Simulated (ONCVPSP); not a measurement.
# An ONCV potential for oxygen, from input to tests

Aim: build the potential from the settings below, then test how well it stands in for the atom: other configurations, scattering, ghost states and the plane-wave cutoff that it needs.

Method: ONCVPSP 4.0.1.1 (patched build), PBEsol, scalar-relativistic.

### 1 Starting point

The settings as typed:

```json
{"element": "oxygen (O, Z = 8)", "type": "optimised norm-conserving Vanderbilt (ONCV)", "frozen core": "[He]", "valence charge": "6", "reference configuration": "2s2 2p4", "partial waves": "2s: rc 0.95 bohr, ncon 4, nbas 7, qcut 5.3 1/bohr, 2 projectors, debl 2 Ha; 2p: rc 1.20 bohr, ncon 4, nbas 8, qcut 13.1 1/bohr, 2 projectors, debl 2 Ha; d scattering state at 0.29 Ha: rc 1.10 bohr, ncon 4, nbas 9, qcut 10.2 1/bohr, 2 projectors, debl 1.6 Ha", "local potential": "polynomial inside 0.80 bohr (lpopt 5, dvloc0 1 Ha)", "core correction": "Teter function, fcfact 4.25, rcfact 1.1"}
```

The outer shells as boxes (Hund's rule for the drawing; the calculation is spin-unpolarised):

```
[He] core
2s [↑↓]
2p [↑↓][↑ ][↑ ]
```

An earlier all-electron run gives the scale for the radii.

All-electron outer shells of the reference configuration (PBEsol, scalar-relativistic, ld1.x):

| shell | level (eV) | outermost node (bohr) | outermost maximum (bohr) |
| --- | --- | --- | --- |
| 1s | -512.77 | – | 0.13 |
| 2s | -23.81 | 0.28 | 0.87 |
| 2p | -8.97 | – | 0.82 |

### 2 Generating the potential

The input, O.dat:

```
# ATOM AND REFERENCE CONFIGURATION
# atsym  z   nc   nv     iexc    psfile
  O 8.00    1    2  -116133      upf
#
#   n    l    f
    1    0    2.00
    2    0    2.00
    2    1    4.00
#
# PSEUDOPOTENTIAL AND OPTIMIZATION
# lmax
    2
#
#   l,   rc,      ep,       ncon, nbas, qcut
    0    0.95    0.00    4    7    5.30
    1    1.20    0.00    4    8   13.10
    2    1.10    0.29    4    9   10.20
#
# LOCAL POTENTIAL
# lloc, lpopt,  rc(5),   dvloc0
    4    5    0.80    1.00
#
# VANDERBILT-KLEINMAN-BYLANDER PROJECTORs
# l, nproj, debl
    0    2    2.00
    1    2    2.00
    2    2    1.60
#
# MODEL CORE CHARGE
# icmod, fcfact, rcfact
    3    4.25    1.10
#
# LOG DERIVATIVE ANALYSIS
# epsh1, epsh2, depsh
   -2.00    5.00    0.02
#
# OUTPUT GRID
# rlmax, drl
    6.00    0.01
#
# TEST CONFIGURATIONS
# ncnf
    4
# nvcnf
#   n    l    f
    2
    2    0    2.00
    2    1    3.00
#
    2
    2    0    2.00
    2    1    2.00
#
    2
    2    0    2.00
    2    1    1.00
#
    2
    2    0    0.00
    2    1    6.00
#
```

Command:

```console
$ oncvpsp.x < O.dat > O.out
```

The output, O.out (without the consistency checks and plot data):

```text
ONCVPSP  (Optimized Norm-Conservinng Vanderbilt PSeudopotential)
scalar-relativistic version 4.0.1.1, modified

#   n    l    f        energy (Ha)
    1    0    2.00    -1.8844056E+01
    2    0    2.00    -8.7494968E-01
    2    1    4.00    -3.2979645E-01

Reference configufation results
  iterations    23
  all-electron total energy (Ha)   -7.47488464D+01

Begin loop to  construct optimized pseudo wave functions
and semi-local pseudopoentials for all angular momenta

   Wellstate for l =  0  n =  3
     eigenvalue =   1.1251
     asymptotic potential =   1.6251
     half-point radius =  2.3632

Calculating optimized projector #   1

 for l=   0

    Fraction of norm inside rc  0.409613
    Optimizing pswf for qcut=   5.29 a_B^-1,  ecut=  13.99 Ha
    Residual kinetic energy error=  2.42D-02 Ha

    Energy error per electron        Cutoff
         Ha          eV             Ha
         0.01000     0.27211       22.85
         0.00100     0.02721      114.99
         0.00010     0.00272      139.86
         0.00001     0.00027      194.69

Calculating optimized projector #   2

 for l=   0

    Fraction of norm inside rc  0.114804
    Optimizing pswf for qcut=   5.29 a_B^-1,  ecut=  13.99 Ha
    Residual kinetic energy error=  1.35D-02 Ha

    Energy error per electron        Cutoff
         Ha          eV             Ha
         0.01000     0.27211       15.82
         0.00100     0.02721       50.79
         0.00010     0.00272      126.98
         0.00001     0.00027      198.79

   Wellstate for l =  1  n =  4
     eigenvalue =   1.6702
     asymptotic potential =   2.1702
     half-point radius =  3.8360

Calculating optimized projector #   1

 for l=   1

    Fraction of norm inside rc  0.560274
    Optimizing pswf for qcut=  13.12 a_B^-1,  ecut=  86.02 Ha
    Residual kinetic energy error=  1.49D-08 Ha

    Energy error per electron        Cutoff
         Ha          eV             Ha
         0.01000     0.27211       35.66
         0.00100     0.02721       48.48
         0.00010     0.00272       59.26
         0.00001     0.00027       68.21

Calculating optimized projector #   2

 for l=   1

    Fraction of norm inside rc  0.077491
    Optimizing pswf for qcut=  13.12 a_B^-1,  ecut=  86.02 Ha
    Residual kinetic energy error=  3.17D-08 Ha

    Energy error per electron        Cutoff
         Ha          eV             Ha
         0.01000     0.27211       32.03
         0.00100     0.02721       46.56
         0.00010     0.00272       58.78
         0.00001     0.00027       68.81

   Wellstate for l =  2  n =  3
     eigenvalue =   0.2900
     asymptotic potential =   0.7900
     half-point radius =  8.0327

   Wellstate for l =  2  n =  4
     eigenvalue =   1.8900
     asymptotic potential =   2.3900
     half-point radius =  3.5484

Calculating optimized projector #   1

 for l=   2

    Fraction of norm inside rc  0.001123
    Optimizing pswf for qcut=  10.21 a_B^-1,  ecut=  52.13 Ha
    Residual kinetic energy error=  1.74D-08 Ha

    Energy error per electron        Cutoff
         Ha          eV             Ha
         0.01000     0.27211        1.02
         0.00100     0.02721        3.85
         0.00010     0.00272       11.60
         0.00001     0.00027       23.42

Calculating optimized projector #   2

 for l=   2

    Fraction of norm inside rc  0.051987
    Optimizing pswf for qcut=  10.21 a_B^-1,  ecut=  52.13 Ha
    Residual kinetic energy error=  1.97D-06 Ha

    Energy error per electron        Cutoff
         Ha          eV             Ha
         0.01000     0.27211       11.38
         0.00100     0.02721       23.20
         0.00010     0.00272       35.65
         0.00001     0.00027       45.86

Construct Vanderbilt / Kleinmman-Bylander projectors

B matrix Hermiticity error, ll=   0
   1   2    1.3422E-04

  Orthonormal projector coefficients  4.5475E+01  6.3985E+00

B matrix Hermiticity error, ll=   1
   1   2   -8.7946E-05

  Orthonormal projector coefficients -5.5818E+00 -1.1188E+00

B matrix Hermiticity error, ll=   2
   1   2    1.8597E-06

  Orthonormal projector coefficients -2.3812E+00 -4.7922E-01

Model core correction analysis
  based on d2Exc/dn_idn_j

d2excae - all-electron derivatives

   -5.267672D-02   -4.559931D-02
   -4.560118D-02   -4.423572D-02

d2excps - pseudofunction derivatives with no core correction

   -5.252851D-02   -4.758756D-02
   -4.758889D-02   -4.629915D-02

rms 2nd derivative error    1.745267E-03

rmatch, rhocmatch    0.3737   12.3301

Teter function model core charge with specified parameters

d2excps - pseudofunction derivatives with core correction

   -5.149179D-02   -4.734751D-02
   -4.734826D-02   -4.633046D-02

rms 2nd derivative error    1.724855E-03

Pseudoatom total energy  -15.747575

Diagnostic tests using Vanderbilt-Kleinman-Bylander pseudopotentials
  1 or more projectors used as specified by nproj input data

   l    rcore       rmatch      e in        delta e   norm test  slope test

   0   0.9502639   0.9791160  -0.8749497  -0.0000168   1.0000508   1.0001000
   0   0.9502639   0.9791160   1.1250503   0.0000053   1.0001813   1.0001813

   1   1.2071562   1.2438081  -0.3297964  -0.0000057   1.0000384   1.0000521
   1   1.2071562   1.2438081   1.6702036  -0.0000010   1.0001513   1.0001513

   2   1.1035545   1.1370608   0.2900000   0.0000122   1.0000582   1.0000582
   2   1.1035545   1.1370608   1.8900000   0.0000348   1.0000908   1.0000908

 Testing for bound ghosts
   n   l    E NL Schr. Eq   E Basis Diag.   E Cutoff

   1   0       -0.874966       -0.846628    206.93

   2   1       -0.329802       -0.314512    207.05

 Testing for highly-localized positive-energy ghosts
       l    <radius>/rc     E Basis Diag.   E Cutoff

Test configuration 0

   n   l     f        eae           eps        diff
   1   0  2.0000  -18.84405558
   2   0  2.0000   -0.87494968   -0.87496648   -1.68D-05
   2   1  4.0000   -0.32979645   -0.32980216   -5.72D-06

    Total energies and differences
      AE_ref= -7.47488464D+01  AE_tst= -7.47488464D+01  dif=  0.00D+00
      PS_ref= -1.57475749D+01  PS_tst= -1.57475749D+01  dif=  0.00D+00
      PSP excitation error=  0.00D+00

Test configuration 1

   n   l     f        eae           eps        diff
   1   0  2.0000  -19.53636641
   2   0  2.0000   -1.45099116   -1.45136242   -3.71D-04
   2   1  3.0000   -0.89529505   -0.89448048    8.15D-04

    Total energies and differences
      AE_ref= -7.47488464D+01  AE_tst= -7.41476423D+01  dif=  6.01D-01
      PS_ref= -1.57475749D+01  PS_tst= -1.51466189D+01  dif=  6.01D-01
      PSP excitation error=  2.48D-04

Test configuration 2

   n   l     f        eae           eps        diff
   1   0  2.0000  -20.42356599
   2   0  2.0000   -2.13629191   -2.13628847    3.44D-06
   2   1  2.0000   -1.58428943   -1.57999513    4.29D-03

    Total energies and differences
      AE_ref= -7.47488464D+01  AE_tst= -7.29173588D+01  dif=  1.83D+00
      PS_ref= -1.57475749D+01  PS_tst= -1.39185123D+01  dif=  1.83D+00
      PSP excitation error=  2.42D-03

Test configuration 3

   n   l     f        eae           eps        diff
   1   0  2.0000  -21.48996181
   2   0  2.0000   -2.91170515   -2.90878549    2.92D-03
   2   1  1.0000   -2.37983204   -2.36580272    1.40D-02

    Total energies and differences
      AE_ref= -7.47488464D+01  AE_tst= -7.09436692D+01  dif=  3.81D+00
      PS_ref= -1.57475749D+01  PS_tst= -1.19531747D+01  dif=  3.79D+00
      PSP excitation error=  1.08D-02

Test configuration 4

   n   l     f        eae           eps        diff
   1   0  2.0000  -18.89337955
   2   1  6.0000   -0.36004742   -0.36062753   -5.80D-04

    Total energies and differences
      AE_ref= -7.47488464D+01  AE_tst= -7.36556404D+01  dif=  1.09D+00
      PS_ref= -1.57475749D+01  PS_tst= -1.46566908D+01  dif=  1.09D+00
      PSP excitation error=  2.32D-03
```

Wall time 5.1 s (1 thread of Intel Xeon Platinum 8259CL at 2.50GHz, shared host).

Partial waves on a coarse radial grid (AE all-electron, PS pseudo):

```tsv
r (bohr)	2s AE	2s PS
0.060	-0.3660	0.0746
0.120	-0.4128	0.1530
0.180	-0.3016	0.2357
0.240	-0.1214	0.3194
0.300	0.0785	0.3994
0.360	0.2713	0.4732
0.420	0.4437	0.5428
0.480	0.5902	0.6129
0.540	0.7093	0.6871
0.600	0.8020	0.7642
0.660	0.8703	0.8374
0.720	0.9172	0.8976
0.780	0.9458	0.9380
0.840	0.9591	0.9573
0.900	0.9597	0.9596
0.960	0.9501	0.9501
1.020	0.9325	0.9325
1.080	0.9086	0.9086
1.140	0.8801	0.8801
1.200	0.8481	0.8481
1.260	0.8138	0.8138
1.320	0.7780	0.7779
1.380	0.7413	0.7413
1.440	0.7045	0.7044
1.500	0.6678	0.6678
1.560	0.6317	0.6316
```

Densities times 4π (e/bohr³); a dash where the program caps the true core:

```tsv
r (bohr)	pseudo valence	true core	model core
0.060	3.592	–	48.98
0.180	7.203	–	28.25
0.300	10.98	36.74	8.801
0.420	12.32	6.279	1.213
0.540	11.5	1.116	0.03666
0.660	9.758	0.2029	0.0008916
0.780	7.728	0.03769	0.0001143
0.900	5.794	0.0071	4.986e-05
1.020	4.242	0.001356	2.894e-07
1.140	3.074	0.0002633	4.228e-06
1.260	2.214	5.17e-05	0
1.380	1.589	1.021e-05	0
1.500	1.14	2.039e-06	0
```

### 3 Transferability, from the output's test configurations

Energies count from the reference configuration 2s2 2p4; the error is all-electron less pseudo.

| valence configuration | charge | ΔE all-electron (eV) | error AE − PS (meV) |
| --- | --- | --- | --- |
| 2s2 2p3 | +1 | 16.360 | +6.7 |
| 2s2 2p2 | +2 | 49.837 | +66 |
| 2s2 2p1 | +3 | 103.545 | +294 |
| 2s0 2p6 | 0 | 29.748 | +63 |

### 4 Logarithmic derivatives

Taken from the files of the generation run. The phase is arctan(r·R′/R) of the radial function R, unwrapped, with energies in Ha. A pole is an energy at which the radial function vanishes at the test radius. The pseudo phase is shifted by a multiple of π to meet the all-electron one at the reference energy. Levels narrower than the energy grid can be missing from the poles. The last column is the largest difference on the grid between −0.5 and +0.5 Ha.

| channel | radius (bohr) | reference (Ha) | poles AE | poles PS | window around the reference with phases within 0.05 rad (Ha) | largest difference near zero (rad) |
| --- | --- | --- | --- | --- | --- | --- |
| s | 0.96 | -0.87 | 4.31 | 4.30 | the whole range | 0.000 |
| p | 1.22 | -0.33 | 1.29 | 1.29 | the whole range | 0.000 |
| d | 1.12 | 0.29 | none | none | the whole range | 0.000 |

Phases (rad) along the scan:

```tsv
E (Ha)	s AE	s PS	p AE	p PS
-1.98	-0.368	-0.368	0.626	0.626
-1.62	-0.568	-0.568	0.369	0.370
-1.26	-0.740	-0.740	-0.009	-0.009
-0.90	-0.883	-0.883	-0.459	-0.459
-0.54	-0.999	-0.999	-0.841	-0.841
-0.18	-1.094	-1.094	-1.103	-1.103
0.18	-1.172	-1.172	-1.277	-1.277
0.54	-1.236	-1.236	-1.399	-1.399
0.90	-1.290	-1.290	-1.490	-1.490
1.26	-1.337	-1.337	-1.564	-1.564
1.62	-1.376	-1.376	-1.629	-1.629
1.98	-1.411	-1.411	-1.689	-1.689
2.34	-1.442	-1.442	-1.750	-1.750
2.70	-1.470	-1.470	-1.814	-1.814
3.06	-1.496	-1.496	-1.889	-1.889
3.42	-1.519	-1.519	-1.981	-1.981
3.78	-1.541	-1.541	-2.104	-2.103
4.14	-1.562	-1.562	-2.277	-2.276
4.50	-1.581	-1.581	-2.534	-2.532
4.86	-1.600	-1.600	-2.903	-2.899
```

### 5 Convergence and ghost test

From the same output: the cutoffs (Ha) at which the residual kinetic energy of the hardest occupied pseudo-wave falls to 1 and 0.1 mHa per electron are 115 Ha and 140 Ha.

The program's own ghost test: no bound ghost flagged; no localised positive-energy state flagged.

Cutoff (Ha) at which the first wave of each channel reaches a given error (Ha per electron):

```tsv
error	s	p	d
1.0e-02	22.9	35.7	1.0
3.2e-03	89.3	42.5	1.9
1.0e-03	115.0	48.5	3.9
3.2e-04	128.6	54.2	7.0
1.0e-04	139.9	59.3	11.6
3.2e-05	151.0	63.8	17.2
1.0e-05	194.7	68.2	23.4
```

### 6 Results

```
                                                quantity                  value
  cutoffs for 1 and 0.1 mHa per electron, occupied waves      115 Ha and 140 Ha
                                            bound ghosts             none found
                                          GHOST(+) flags     none at low energy
                            largest test error (AE − PS)  +294 meV, for 2s2 2p1
largest phase difference near zero energy, channels read              0.000 rad
 rms error of d²Exc/dn², without and with the model core      1.75 and 1.72 mHa
```

By total energies transferability is fair for so large an energy: the largest error is 294 meV on 103.5 eV, for 2s2 2p1. That test lies far up in energy; among those under 40 eV, nearer to bonding, the largest error is 63 meV. The potential is very hard: the looser tolerance needs 115 Ha. At the looser tolerance the 2s wave is the slowest; 2p needs 48 Ha. The program's ghost test flags no bound state. Near zero energy the phases of the channels with partial waves agree within 0.001 rad. These are tests on the free atom; a crystal test is still owed.
